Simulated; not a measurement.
**GaSeS2: one candidate of a structure search**

Aim: relax a trial structure of GaSeS2 and see where it ends.

Computed with an electronic-structure code (DFT PBE, scalar-relativistic, plane waves, PAW, unless a step's input says otherwise).

### Step 1. Starting point

It takes space group P4/mmm (No. 123, tetragonal). The conventional cell has a = 3.959 Å, b = 3.959 Å, c = 5.599 Å, α = 90.00°, β = 90.00°, γ = 90.00°. Around Ga (site symmetry 4/mmm) lie 6 S at 2.80 Å. Around Se (site symmetry 4/mmm) lie 6 S at 2.80 Å. S (site symmetry 4/mmm) has 4 Ga at 2.80 Å and 2 Se at 2.80 Å as nearest neighbours. S (site symmetry 4/mmm) has 4 Se at 2.80 Å and 2 Ga at 2.80 Å as nearest neighbours.

Structure file:

```cif
data_structure
_symmetry_space_group_name_H-M 'P4/mmm'
_symmetry_Int_Tables_number 123
_cell_length_a 3.9588
_cell_length_b 3.9588
_cell_length_c 5.5986
_cell_angle_alpha 90.000
_cell_angle_beta 90.000
_cell_angle_gamma 90.000
_cell_volume 87.74
loop_
_atom_site_label
_atom_site_type_symbol
_atom_site_symmetry_multiplicity
_atom_site_Wyckoff_symbol
_atom_site_fract_x
_atom_site_fract_y
_atom_site_fract_z
_atom_site_occupancy
Ga1 Ga 1 c 0.50000 0.50000 0.00000 1
Se1 Se 1 b 0.00000 0.00000 0.50000 1
S1 S 1 a 0.00000 0.00000 0.00000 1
S2 S 1 d 0.50000 0.50000 0.50000 1
```

The cell is invented: species swapped into a database cell of AgSbTe2 (P4/mmm, No. 123), with Ga on the Ag sites, Se on the Sb sites and S on the Te sites. Its size is a rough estimate.

### Step 2. The guess as it stands, on a coarse mesh

input.yaml reads:

```yaml
crystal:
  lattice:
    - [3.95880525, 0.0, 0.0]
    - [0.0, 3.95880525, 0.0]
    - [0.0, 0.0, 5.59860199]
  atoms:
    - { symbol: Ga, position: [0.5, 0.5, 0.0] }
    - { symbol: Se, position: [0.0, 0.0, 0.5] }
    - { symbol: S, position: [0.0, 0.0, 0.0] }
    - { symbol: S, position: [0.5, 0.5, 0.5] }
basis:
  ecutwfc: 420
kpoints:
  mp_grid: { grid: [4, 4, 4] }
hamiltonian:
  xc: pbe
scf:
  occupations: { method: gaussian, width: 0.1 }
  lower_state_search: "off"
output:
  forces: true
  stress: true
  eigenvalues: true
```

Run with:

```bash
dft run input.yaml --threads 1 --pin off --max-ram 2560MiB --backend cpu --events-out ev --progress --plain --runs-dir out
```

What it wrote (excerpt; [...] marks lines left out):

```text
[...]
SCF converged after 9 iterations
Free energy (F): -11055.914640 eV
[...]
E sigma→0 (E₀):  -11055.897891 eV
Entropy (-TS):   -0.033499 eV (-8.375 meV/atom)
Fermi energy:    7.237404 eV
[...]
--- Forces (eV/Å), atoms counted from 1 ---
  atom   1  Ga     0.00000000    -0.00000000    -0.00000000
  atom   2  Se     0.00000000    -0.00000000     0.00000000
  atom   3  S     -0.00000000     0.00000000     0.00000000
  atom   4  S      0.00000000    -0.00000000    -0.00000000
[...]
--- Stress (GPa, compression-positive) ---
       -4.759826      -0.000000      -0.000000
       -0.000000      -4.759826       0.000000
       -0.000000       0.000000      -9.295784
  P = ⅓ Tr σ = -6.2718 GPa (-62.718 kbar)
--- Band table (eV; the first three rows and the last of 18) ---
  k-point 0: bands = ["-41.8128", "-41.8030", "-41.8030", "-41.7648", "-41.7609", "-8.0524", "-7.5313", "-7.4488", "-7.4393", "-7.4327", "-7.4327", "-5.3652", "-3.6456", "0.9621", "2.7010", "2.7010", "3.8577", "4.6868", "4.9059", "4.9059", "8.7885", "8.7885", "9.1864", "10.7720", "13.6505"]
[...]
```

Wall time 1.4 s (1 thread of Intel Xeon 6975P-C (Granite Rapids), shared host); peak memory 0.39 GiB.

From the probe: pressure -6.3 GPa, largest force 0.00 eV/Å, gap on this mesh none (metal). A guess like this is first relaxed loosely on the coarse mesh.

### Step 3. Rough relaxation on the coarse mesh

Changes to input.yaml since step 2:

```diff
@@ -23 +23,6 @@
   eigenvalues: true
+relax:
+  adjacent_minimum: "off"
+  f_tol: 0.04
+  max_steps: 70
+  cell: { stress_tol: 0.4 }
```

Run with:

```bash
dft run input.yaml --threads 1 --pin off --max-ram 2560MiB --backend cpu --events-out ev --progress --plain --runs-dir out
```

What it wrote:

```text
Warning: RAYON_NUM_THREADS=1 ignored (pool sized by the plan → 1); use --threads N
Engine: dft, x86_64-unknown-linux-gnu
Pseudopotentials: kind: paw
Pseudopotential: Ga, paw, valence charge 13, recommended cutoff 420 eV (normal), Ga.paw
Pseudopotential: Se, paw, valence charge 16, recommended cutoff 420 eV (normal), Se.paw
Pseudopotential: S, paw, valence charge 6, recommended cutoff 420 eV (normal), S.paw
Functional definition: PBE
  parameter kappa = 0.804
  parameter beta = 0.06672455060314922
  exchange = pbe_x(kappa = kappa, mu = beta*pi^2/3)
  correlation = pbe_c(beta = beta)
Crystal: 4 atoms, lattice volume = 87.742 Å³
Basis set: ecut = 420 eV, 1715 PW (Γ), exchange–correlation on 54×54×80 points (8 copies of the dense FFT grid, shifted against one another)
Bands: 25, of which v1, the nominal top of the filled ones, is band 21 counted from 1 (20 counted from 0)
Symmetry: 16 space group operations
Space group: P4/mmm (ITA 123), of the structure as read, at distance tolerance 4.4e-5 Å
k-points: 18 of 64
Non-local potential: Ga, projectors of the file, l = 0: 2, l = 1: 2, l = 2: 3, l = 3: 1
Non-local potential: Se, projectors of the file, l = 0: 2, l = 1: 2, l = 2: 3, l = 3: 1
Non-local potential: S, projectors of the file, l = 0: 2, l = 1: 2, l = 2: 2
PAW form: soft (Blöchl's): semilocal exchange-correlation on the pseudo side does not see the compensation charge
PAW one-centre angular grid: Ga, 590 points (default); XC on 64 Gauss nodes
PAW one-centre angular grid: Se, 590 points (default); XC on 64 Gauss nodes
PAW one-centre angular grid: S, 110 points (default); XC on 64 Gauss nodes
Initial density: superposition of atomic densities (neutral atoms: chi_scale 0, normalization atom), corrected by the library's trained network
Initial wavefunctions: pseudopotential atomic-orbital guess
Functional: x = pbe(κ = 0.804, μ = 0.2195149727645171), c = pbe(β = 0.06672455060314922)
SCF iter   1: F=—  HF=-11055.944435 eV  |F-HF|=—  |Δ(HF+E_count)|=         —  Δρ=9.23e-3  dr2=2.55e-1  ethr=1.77e-3  ⟨swp⟩=5.3  Hψ=1868  notcnv=0
preconditioner: auto → Kerker (q_TF=auto, 2.403 Å⁻¹)  [metal: Δε(μ)=0.068 eV  Ē_g=11.317 eV  σ=0.100 eV  W_gap=0.37  n_scr=20 (ndim 8)  ℏωp=22.1 eV  f_vac=0.003  D(μ)=4.95/eV (n_scr^D=48)]
SCF iter   2: F=—  HF=-11055.923187 eV  |F-HF|=—  |Δ(HF+E_count)|=   2.12e-2  Δρ=4.81e-3  dr2=6.43e-2  ethr=6.21e-4  ⟨swp⟩=1.0  Hψ=594  notcnv=0  defer=1
SCF iter   3: F=—  HF=-11055.916291 eV  |F-HF|=—  |Δ(HF+E_count)|=   6.90e-3  Δρ=1.73e-3  dr2=4.70e-3  ethr=1.57e-4  ⟨swp⟩=1.9  Hψ=518  notcnv=0  defer=2
SCF iter   4: F=—  HF=-11055.914735 eV  |F-HF|=—  |Δ(HF+E_count)|=   1.56e-3  Δρ=8.62e-4  dr2=1.11e-3  ethr=1.15e-5  ⟨swp⟩=2.0  Hψ=624  notcnv=0  defer=2
SCF iter   5: F=—  HF=-11055.914597 eV  |F-HF|=—  |Δ(HF+E_count)|=   1.39e-4  Δρ=2.07e-4  dr2=7.13e-5  ethr=2.71e-6  ⟨swp⟩=2.4  Hψ=693  notcnv=0  defer=2
SCF iter   6: F=—  HF=-11055.914636 eV  |F-HF|=—  |Δ(HF+E_count)|=   3.88e-5  Δρ=1.18e-4  dr2=1.26e-5  ethr=1.74e-7  ⟨swp⟩=2.0  Hψ=787  notcnv=0  defer=2
SCF iter   7: F=—  HF=-11055.914640 eV  |F-HF|=—  |Δ(HF+E_count)|=   4.78e-6  Δρ=6.17e-5  dr2=6.08e-6  ethr=3.07e-8  ⟨swp⟩=2.0  Hψ=712  notcnv=0  defer=2
SCF iter   8: F=—  HF=-11055.914640 eV  |F-HF|=—  |Δ(HF+E_count)|=   2.54e-7  Δρ=1.16e-5  dr2=1.86e-7  ethr=1.48e-8  ⟨swp⟩=2.0  Hψ=520  notcnv=0  defer=2
SCF iter   9: F=-11055.914640 eV  HF=-11055.914640 eV  |F-HF|=1.49e-10  |Δ(HF+E_count)|=   5.84e-8  Δρ=2.44e-6  dr2=7.62e-9  ethr=2.44e-10  ⟨swp⟩=5.4  Hψ=1663  notcnv=0
SCF 1 converged in 9 iterations: F = -11055.914640 eV  dr2 = 7.62e-9
relax step   1: F+E_penalty+E_count = -11055.91464025 eV  Δ(F+E_penalty+E_count) = +0.000e0 eV  max|allowed force component| = 8.559e-29 eV/Å  Δτ_max = 0.0000 Å  P = -6.272 GPa  Ω = 87.742 Å³  (9 SCF iters, dr2 threshold 1.00e-7 eV, accepted)
Crystal: 4 atoms, lattice volume = 79.350 Å³
Basis set: ecut = 420 eV, 1529 PW (Γ), exchange–correlation on 54×54×80 points (8 copies of the dense FFT grid, shifted against one another)
Initial density: handed on by an earlier stage of this run
Initial wavefunctions: those handed on with the density
iter 1 solved again at ethr=5.51e-5 eV; its pass at ethr=3.10e-3 eV (dr2=2.26e-2 eV) is discarded
SCF iter   1: F=—  HF=-11056.177455 eV  |F-HF|=—  |Δ(HF+E_count)|=         —  Δρ=3.97e-3  dr2=2.22e-2  ethr=5.51e-5  ⟨swp⟩=1.3  Hψ=2407  notcnv=0
preconditioner: auto → Kerker (q_TF=auto, 2.444 Å⁻¹)  [metal: Δε(μ)=0.047 eV  Ē_g=11.777 eV  σ=0.100 eV  W_gap=0.26  n_scr=20 (ndim 8)  ℏωp=23.2 eV  f_vac=0.000  D(μ)=5.04/eV (n_scr^D=48)]
SCF iter   2: F=—  HF=-11056.175391 eV  |F-HF|=—  |Δ(HF+E_count)|=   2.06e-3  Δρ=2.35e-3  dr2=7.94e-3  ethr=5.42e-5  ⟨swp⟩=1.0  Hψ=450  notcnv=0
SCF iter   3: F=—  HF=-11056.174945 eV  |F-HF|=—  |Δ(HF+E_count)|=   4.46e-4  Δρ=8.45e-4  dr2=1.04e-3  ethr=1.94e-5  ⟨swp⟩=2.0  Hψ=540  notcnv=0
SCF iter   4: F=—  HF=-11056.174587 eV  |F-HF|=—  |Δ(HF+E_count)|=   3.58e-4  Δρ=3.98e-4  dr2=1.26e-4  ethr=2.55e-6  ⟨swp⟩=2.0  Hψ=686  notcnv=0
SCF iter   5: F=—  HF=-11056.174687 eV  |F-HF|=—  |Δ(HF+E_count)|=   1.00e-4  Δρ=6.67e-5  dr2=3.10e-6  ethr=3.07e-7  ⟨swp⟩=2.0  Hψ=725  notcnv=0
SCF iter   6: F=—  HF=-11056.174692 eV  |F-HF|=—  |Δ(HF+E_count)|=   4.89e-6  Δρ=3.22e-5  dr2=1.24e-6  ethr=9.76e-10  ⟨swp⟩=6.6  Hψ=2150  notcnv=0
SCF iter   7: F=-11056.174693 eV  HF=-11056.174693 eV  |F-HF|=9.61e-8  |Δ(HF+E_count)|=   1.34e-6  Δρ=1.09e-5  dr2=9.75e-8  ethr=9.76e-10  ⟨swp⟩=2.7  Hψ=1802  notcnv=0
SCF 2 converged in 7 iterations: F = -11056.174693 eV  dr2 = 9.75e-8
relax step   2: F+E_penalty+E_count = -11056.17469327 eV  Δ(F+E_penalty+E_count) = -2.601e-1 eV  max|allowed force component| = 4.900e-30 eV/Å  Δτ_max = 0.0000 Å  P = -1.710 GPa  Ω = 79.350 Å³  energy of the carried Pulay correction = +7.960e-4 eV  (7 SCF iters, dr2 threshold 4.00e-7 eV, accepted)
Crystal: 4 atoms, lattice volume = 75.896 Å³
Basis set: ecut = 420 eV, 1513 PW (Γ), exchange–correlation on 54×54×80 points (8 copies of the dense FFT grid, shifted against one another)
iter 1 solved again at ethr=1.09e-5 eV; its pass at ethr=3.10e-3 eV (dr2=4.48e-3 eV) is discarded
SCF iter   1: F=—  HF=-11056.190399 eV  |F-HF|=—  |Δ(HF+E_count)|=         —  Δρ=2.51e-3  dr2=4.43e-3  ethr=1.09e-5  ⟨swp⟩=2.0  Hψ=2820  notcnv=0
preconditioner: auto → Kerker (q_TF=auto, 2.462 Å⁻¹)  [metal: Δε(μ)=0.056 eV  Ē_g=11.982 eV  σ=0.100 eV  W_gap=0.31  n_scr=20 (ndim 8)  ℏωp=23.7 eV  f_vac=0.000  D(μ)=3.25/eV (n_scr^D=28)]
SCF iter   2: F=—  HF=-11056.189776 eV  |F-HF|=—  |Δ(HF+E_count)|=   6.23e-4  Δρ=1.51e-3  dr2=1.84e-3  ethr=1.08e-5  ⟨swp⟩=1.0  Hψ=450  notcnv=0
SCF iter   3: F=—  HF=-11056.189521 eV  |F-HF|=—  |Δ(HF+E_count)|=   2.55e-4  Δρ=2.84e-4  dr2=8.67e-5  ethr=4.48e-6  ⟨swp⟩=2.1  Hψ=626  notcnv=0
SCF iter   4: F=—  HF=-11056.189486 eV  |F-HF|=—  |Δ(HF+E_count)|=   3.48e-5  Δρ=2.36e-4  dr2=2.80e-5  ethr=2.11e-7  ⟨swp⟩=2.1  Hψ=823  notcnv=0
SCF iter   5: F=—  HF=-11056.189495 eV  |F-HF|=—  |Δ(HF+E_count)|=   8.90e-6  Δρ=6.88e-5  dr2=4.88e-6  ethr=6.84e-8  ⟨swp⟩=2.1  Hψ=700  notcnv=0
SCF iter   6: F=—  HF=-11056.189496 eV  |F-HF|=—  |Δ(HF+E_count)|=   7.69e-7  Δρ=3.02e-5  dr2=9.83e-7  ethr=1.19e-8  ⟨swp⟩=2.0  Hψ=820  notcnv=0
SCF iter   7: F=-11056.189496 eV  HF=-11056.189496 eV  |F-HF|=1.42e-7  |Δ(HF+E_count)|=   7.28e-7  Δρ=1.33e-5  dr2=1.37e-7  ethr=9.76e-10  ⟨swp⟩=6.2  Hψ=2146  notcnv=0
SCF 3 converged in 7 iterations: F = -11056.189496 eV  dr2 = 1.37e-7
relax step   3: F+E_penalty+E_count = -11056.18949644 eV  Δ(F+E_penalty+E_count) = -1.480e-2 eV  max|allowed force component| = 5.695e-30 eV/Å  Δτ_max = 0.0000 Å  P = +1.529 GPa  Ω = 75.896 Å³  energy of the carried Pulay correction = +1.148e-3 eV  (7 SCF iters, dr2 threshold 4.00e-7 eV, accepted)
Crystal: 4 atoms, lattice volume = 77.514 Å³
iter 1 solved again at ethr=2.36e-6 eV; its pass at ethr=3.10e-3 eV (dr2=9.66e-4 eV) is discarded
SCF iter   1: F=—  HF=-11056.202761 eV  |F-HF|=—  |Δ(HF+E_count)|=         —  Δρ=1.15e-3  dr2=9.84e-4  ethr=2.36e-6  ⟨swp⟩=2.0  Hψ=2775  notcnv=0
preconditioner: auto → Kerker (q_TF=auto, 2.454 Å⁻¹)  [metal: Δε(μ)=0.091 eV  Ē_g=11.845 eV  σ=0.100 eV  W_gap=0.48  n_scr=20 (ndim 8)  ℏωp=23.5 eV  f_vac=0.000  D(μ)=3.89/eV (n_scr^D=36)]
SCF iter   2: F=—  HF=-11056.202629 eV  |F-HF|=—  |Δ(HF+E_count)|=   1.32e-4  Δρ=7.02e-4  dr2=4.24e-4  ethr=2.36e-6  ⟨swp⟩=1.0  Hψ=450  notcnv=0
SCF iter   3: F=—  HF=-11056.202584 eV  |F-HF|=—  |Δ(HF+E_count)|=   4.53e-5  Δρ=1.63e-4  dr2=2.55e-5  ethr=1.03e-6  ⟨swp⟩=2.0  Hψ=705  notcnv=0
SCF iter   4: F=—  HF=-11056.202557 eV  |F-HF|=—  |Δ(HF+E_count)|=   2.64e-5  Δρ=1.06e-4  dr2=7.07e-6  ethr=6.21e-8  ⟨swp⟩=2.1  Hψ=822  notcnv=0
SCF iter   5: F=—  HF=-11056.202562 eV  |F-HF|=—  |Δ(HF+E_count)|=   4.90e-6  Δρ=2.70e-5  dr2=8.23e-7  ethr=1.72e-8  ⟨swp⟩=2.0  Hψ=716  notcnv=0
SCF iter   6: F=-11056.202562 eV  HF=-11056.202562 eV  |F-HF|=1.27e-7  |Δ(HF+E_count)|=   7.81e-8  Δρ=1.21e-5  dr2=1.20e-7  ethr=9.76e-10  ⟨swp⟩=5.9  Hψ=2142  notcnv=0
SCF 4 converged in 6 iterations: F = -11056.202562 eV  dr2 = 1.20e-7
relax step   4: F+E_penalty+E_count = -11056.20256248 eV  Δ(F+E_penalty+E_count) = -1.307e-2 eV  max|allowed force component| = 1.538e-29 eV/Å  Δτ_max = 0.0000 Å  P = -0.201 GPa  Ω = 77.514 Å³  energy of the carried Pulay correction = +9.814e-4 eV  (6 SCF iters, dr2 threshold 4.00e-7 eV, accepted)
Crystal: 4 atoms, lattice volume = 77.331 Å³
iter 1 solved again at ethr=3.34e-7 eV; its pass at ethr=3.10e-3 eV (dr2=1.37e-4 eV) is discarded
SCF iter   1: F=—  HF=-11056.203277 eV  |F-HF|=—  |Δ(HF+E_count)|=         —  Δρ=2.91e-4  dr2=1.42e-4  ethr=3.34e-7  ⟨swp⟩=2.9  Hψ=2442  notcnv=0
preconditioner: auto → Kerker (q_TF=auto, 2.455 Å⁻¹)  [metal: Δε(μ)=0.080 eV  Ē_g=11.868 eV  σ=0.100 eV  W_gap=0.43  n_scr=20 (ndim 8)  ℏωp=23.5 eV  f_vac=0.000  D(μ)=3.75/eV (n_scr^D=36)]
SCF iter   2: F=—  HF=-11056.203241 eV  |F-HF|=—  |Δ(HF+E_count)|=   3.57e-5  Δρ=1.50e-4  dr2=3.01e-5  ethr=3.34e-7  ⟨swp⟩=1.0  Hψ=450  notcnv=0
SCF iter   3: F=—  HF=-11056.203236 eV  |F-HF|=—  |Δ(HF+E_count)|=   5.47e-6  Δρ=5.50e-5  dr2=5.04e-6  ethr=7.35e-8  ⟨swp⟩=2.6  Hψ=766  notcnv=0
SCF iter   4: F=—  HF=-11056.203235 eV  |F-HF|=—  |Δ(HF+E_count)|=   1.27e-6  Δρ=2.27e-5  dr2=4.62e-7  ethr=1.23e-8  ⟨swp⟩=2.2  Hψ=804  notcnv=0
SCF iter   5: F=-11056.203235 eV  HF=-11056.203235 eV  |F-HF|=2.97e-8  |Δ(HF+E_count)|=   5.79e-8  Δρ=1.04e-5  dr2=7.61e-8  ethr=9.76e-10  ⟨swp⟩=5.5  Hψ=1915  notcnv=0
SCF 5 converged in 5 iterations: F = -11056.203235 eV  dr2 = 7.61e-8
relax step   5: F+E_penalty+E_count = -11056.20323453 eV  Δ(F+E_penalty+E_count) = -6.720e-4 eV  max|allowed force component| = 2.367e-30 eV/Å  Δτ_max = 0.0000 Å  P = -0.005 GPa  Ω = 77.331 Å³  energy of the carried Pulay correction = +1.000e-3 eV  (5 SCF iters, dr2 threshold 4.00e-7 eV, accepted)
Basis set: ecut = 420 eV, 1529 PW (Γ), exchange–correlation on 54×54×72 points (8 copies of the dense FFT grid, shifted against one another)
Initial wavefunctions: pseudopotential atomic-orbital guess (no wavefunctions were taken with the density)
iter 1 solved again at ethr=4.87e-8 eV; its pass at ethr=3.10e-3 eV (dr2=2.00e-5 eV) is discarded
SCF iter   1: F=—  HF=-11056.201996 eV  |F-HF|=—  |Δ(HF+E_count)|=         —  Δρ=1.08e-4  dr2=2.95e-6  ethr=4.87e-8  ⟨swp⟩=3.0  Hψ=3233  notcnv=0
preconditioner: auto → Kerker (q_TF=auto, 2.455 Å⁻¹)  [metal: Δε(μ)=0.080 eV  Ē_g=11.869 eV  σ=0.100 eV  W_gap=0.43  n_scr=20 (ndim 8)  ℏωp=23.5 eV  f_vac=0.000  D(μ)=3.82/eV (n_scr^D=36)]
SCF iter   2: F=—  HF=-11056.202024 eV  |F-HF|=—  |Δ(HF+E_count)|=   2.78e-5  Δρ=1.03e-4  dr2=3.74e-6  ethr=7.19e-9  ⟨swp⟩=2.0  Hψ=744  notcnv=0
SCF iter   3: F=—  HF=-11056.202024 eV  |F-HF|=—  |Δ(HF+E_count)|=   4.29e-7  Δρ=2.57e-5  dr2=2.47e-7  ethr=7.19e-9  ⟨swp⟩=2.0  Hψ=661  notcnv=0
SCF iter   4: F=—  HF=-11056.202024 eV  |F-HF|=—  |Δ(HF+E_count)|=   3.76e-7  Δρ=5.43e-6  dr2=2.85e-8  ethr=6.02e-10  ⟨swp⟩=2.0  Hψ=700  notcnv=0
SCF iter   5: F=—  HF=-11056.202024 eV  |F-HF|=—  |Δ(HF+E_count)|=   1.94e-8  Δρ=2.54e-6  dr2=5.36e-9  ethr=6.94e-11  ⟨swp⟩=2.0  Hψ=798  notcnv=0
SCF iter   6: F=-11056.202024 eV  HF=-11056.202024 eV  |F-HF|=5.42e-10  |Δ(HF+E_count)|=   5.50e-9  Δρ=6.61e-7  dr2=7.25e-10  ethr=6.24e-12  ⟨swp⟩=4.0  Hψ=1615  notcnv=0
SCF 6 converged in 6 iterations: F = -11056.202024 eV  dr2 = 7.25e-10
relax step   6: F+E_penalty+E_count = -11056.20202383 eV  Δ(F+E_penalty+E_count) = +1.211e-3 eV  max|allowed force component| = 5.325e-30 eV/Å  Δτ_max = 0.0000 Å  P = -0.001 GPa  Ω = 77.331 Å³  stress off target by 1.83e-2 GPa  SCF on the basis re-selected at this cell (its energy is not comparable with the rows above)  (6 SCF iters)
basis re-selected at this cell: Δ(F+E_penalty+E_count) = +1.211e-3 eV, ΔP = +0.004 GPa vs the last step (what re-selecting the basis moved, of the pressure what is left beyond the Pulay correction that the steps carried, after the strain that the cell walked since its last selection, with what the two solves' SCF thresholds leave and, on support functions, any second-order correction that the steps lacked; it is no measure of the basis error at this ecutwfc). The dense FFT grid was sized anew with the basis: this SCF ran on 27×27×36 points, the steps before it on 27×27×40, so part of this shift can come from that change (see relax.cell in the input reference). This SCF's stress stands 1.83e-2 GPa from its target on what of the cell is left free (relax.cell.stress_tol is 4.00e-1 GPa) and its largest allowed force component is 5.32e-30 eV/Å (relax.f_tol is 4.00e-2 eV/Å): within both
SCF converged after 6 iterations
Free energy (F): -11056.202024 eV
Harris-Foulkes:  -11056.202024 eV  (|F-HF|=5.42e-10)
Internal energy: -11056.182930 eV  (E = F + TS)
E sigma→0 (E₀):  -11056.192477 eV
Entropy (-TS):   -0.019094 eV (-4.773 meV/atom)
Fermi energy:    9.080111 eV
--- Per-component energies (eV) ---
  E_band       = -408.561262
  E_kinetic    = 441.403969
  E_local      = -4533.661762  (includes V_loc(G=0)·N_el)
  E_nonlocal   = -111.880546
  E_hartree    = 2162.893673
  E_xc         = -365.589339
  E_vxc        = -328.368390  (∫ρ·V_xc dr)
  E_paw        = -5100.031653  (= ΣΔE_a)
  E_vpaw       = -201.841723  (= ΣTr[D̂ρ^β])
  E_aug_tail   = -0.000730  (compensation charges beyond the density's cutoff)
  E_ewald      = -3549.316542
  E_smearing   = -0.019094  (= −TS)
  E_closure    = -0.000000  (closes the sum)
  Σ components = -11056.202024   (vs F -11056.202024, Δ=0.00e0)
--- Forces (eV/Å), atoms counted from 1 ---
  atom   1  Ga     0.00000000    -0.00000000     0.00000000
  atom   2  Se    -0.00000000     0.00000000     0.00000000
  atom   3  S      0.00000000    -0.00000000     0.00000000
  atom   4  S      0.00000000    -0.00000000     0.00000000
  max |Σ_I F_I| component: 3.94e-30 eV/Å
--- Stress (GPa, compression-positive) ---
       -0.010954      -0.000000      -0.000000
       -0.000000      -0.010954       0.000000
       -0.000000       0.000000       0.018344
  P = ⅓ Tr σ = -0.0012 GPa (-0.012 kbar)
--- Band table (eV; the first three rows and the last of 18) ---
  k-point 0: bands = ["-39.9458", "-39.9328", "-39.9328", "-39.8884", "-39.8844", "-7.1351", "-6.1141", "-5.9662", "-5.9551", "-5.9273", "-5.9273", "-3.8001", "-1.8313", "1.6744", "3.8811", "3.8811", "5.7304", "5.7919", "6.4840", "6.4840", "10.7870", "10.7870", "11.9168", "12.3875", "14.9768"]
  k-point 1: bands = ["-39.9457", "-39.9328", "-39.9328", "-39.8884", "-39.8844", "-6.9252", "-6.0944", "-5.9661", "-5.9551", "-5.9283", "-5.9283", "-4.3497", "-1.9899", "2.8331", "4.0610", "4.0610", "4.3969", "6.1391", "6.1391", "8.0588", "10.1028", "10.7605", "10.7605", "12.2038", "14.6588"]
  k-point 2: bands = ["-39.9457", "-39.9328", "-39.9328", "-39.8884", "-39.8844", "-6.6225", "-6.0748", "-5.9661", "-5.9551", "-5.9292", "-5.9292", "-4.9515", "-2.0606", "3.1890", "4.3100", "4.3100", "5.7358", "5.7358", "6.2560", "6.5232", "10.3424", "10.7613", "10.7613", "12.7683", "12.9531"]
  k-point 17: bands = ["-39.9455", "-39.9329", "-39.9329", "-39.8878", "-39.8847", "-6.1676", "-5.9719", "-5.9396", "-5.9396", "-5.9204", "-4.5882", "-4.0871", "-3.8972", "2.3742", "2.3742", "2.6629", "3.8175", "3.8175", "6.9806", "7.4290", "9.3774", "12.0462", "12.0462", "12.6703", "14.6278"]
--- Relaxed structure (5 steps of the walk, 5 accepted, 1 SCFs on fresh bases) ---
  F+E_penalty+E_count = -11056.20202383 eV   max|allowed force component| = 5.325e-30 eV/Å   (the final SCF, on the basis selected at the relaxed cell)
  cell:  # Å, volume = 77.3307 Å³
    - [3.858441714924094, -5.147423743377483e-34, -1.0938283303908956e-33]
    - [-1.887388705905077e-33, 3.858441714924094, 2.240390810981224e-33]
    - [-1.546907626190154e-33, 3.168394417163409e-33, 5.194311274798407]
  atoms:
    - { symbol: Ga, position: [0.5, 0.5, -1.1606842219565279e-34] }
    - { symbol: Se, position: [2.637034634359746e-34, 6.7500271400071335e-34, 0.5] }
    - { symbol: S, position: [4.122538856375032e-34, 7.82953679437368e-34, 1.1573322094945942e-34] }
    - { symbol: S, position: [0.5, 0.5, 0.5] }
```

Wall time 8.9 s (1 thread of Intel Xeon 6975P-C (Granite Rapids), shared host); peak memory 0.44 GiB.

Step by step:

| step | E - E(step 1) (eV/cell) | largest force component (eV/Å) | pressure (GPa) | volume (Å³) |
| --- | --- | --- | --- | --- |
| 1 | 0.0000 | 0.0000 | -6.27 | 87.74 |
| 2 | -0.2601 | 0.0000 | -1.71 | 79.35 |
| 3 | -0.2749 | 0.0000 | 1.53 | 75.90 |
| 4 | -0.2879 | 0.0000 | -0.20 | 77.51 |
| 5 | -0.2886 | 0.0000 | -0.01 | 77.33 |
| 6 | -0.2874 | 0.0000 | 0.00 | 77.33 |

Step 1 is the start. Step 6 repeats the geometry before it on a plane-wave basis chosen anew for that cell, so its energy need not be comparable with the rows above.

|  | before | after | change |
| --- | --- | --- | --- |
| a (Å) | 3.959 | 3.858 | -2.5 % |
| b (Å) | 3.959 | 3.858 | -2.5 % |
| c (Å) | 5.599 | 5.194 | -7.2 % |
| volume (Å³/atom) | 21.94 | 19.33 | -11.9 % |
| shortest distance (Å) | 2.799 | 2.597 | -7.2 % |
| space group (0.01 Å) | P4/mmm | P4/mmm | same |

The run keeps the 16 symmetry operations of the start, so it could not have lowered the symmetry.

[end of part 1 of 2]
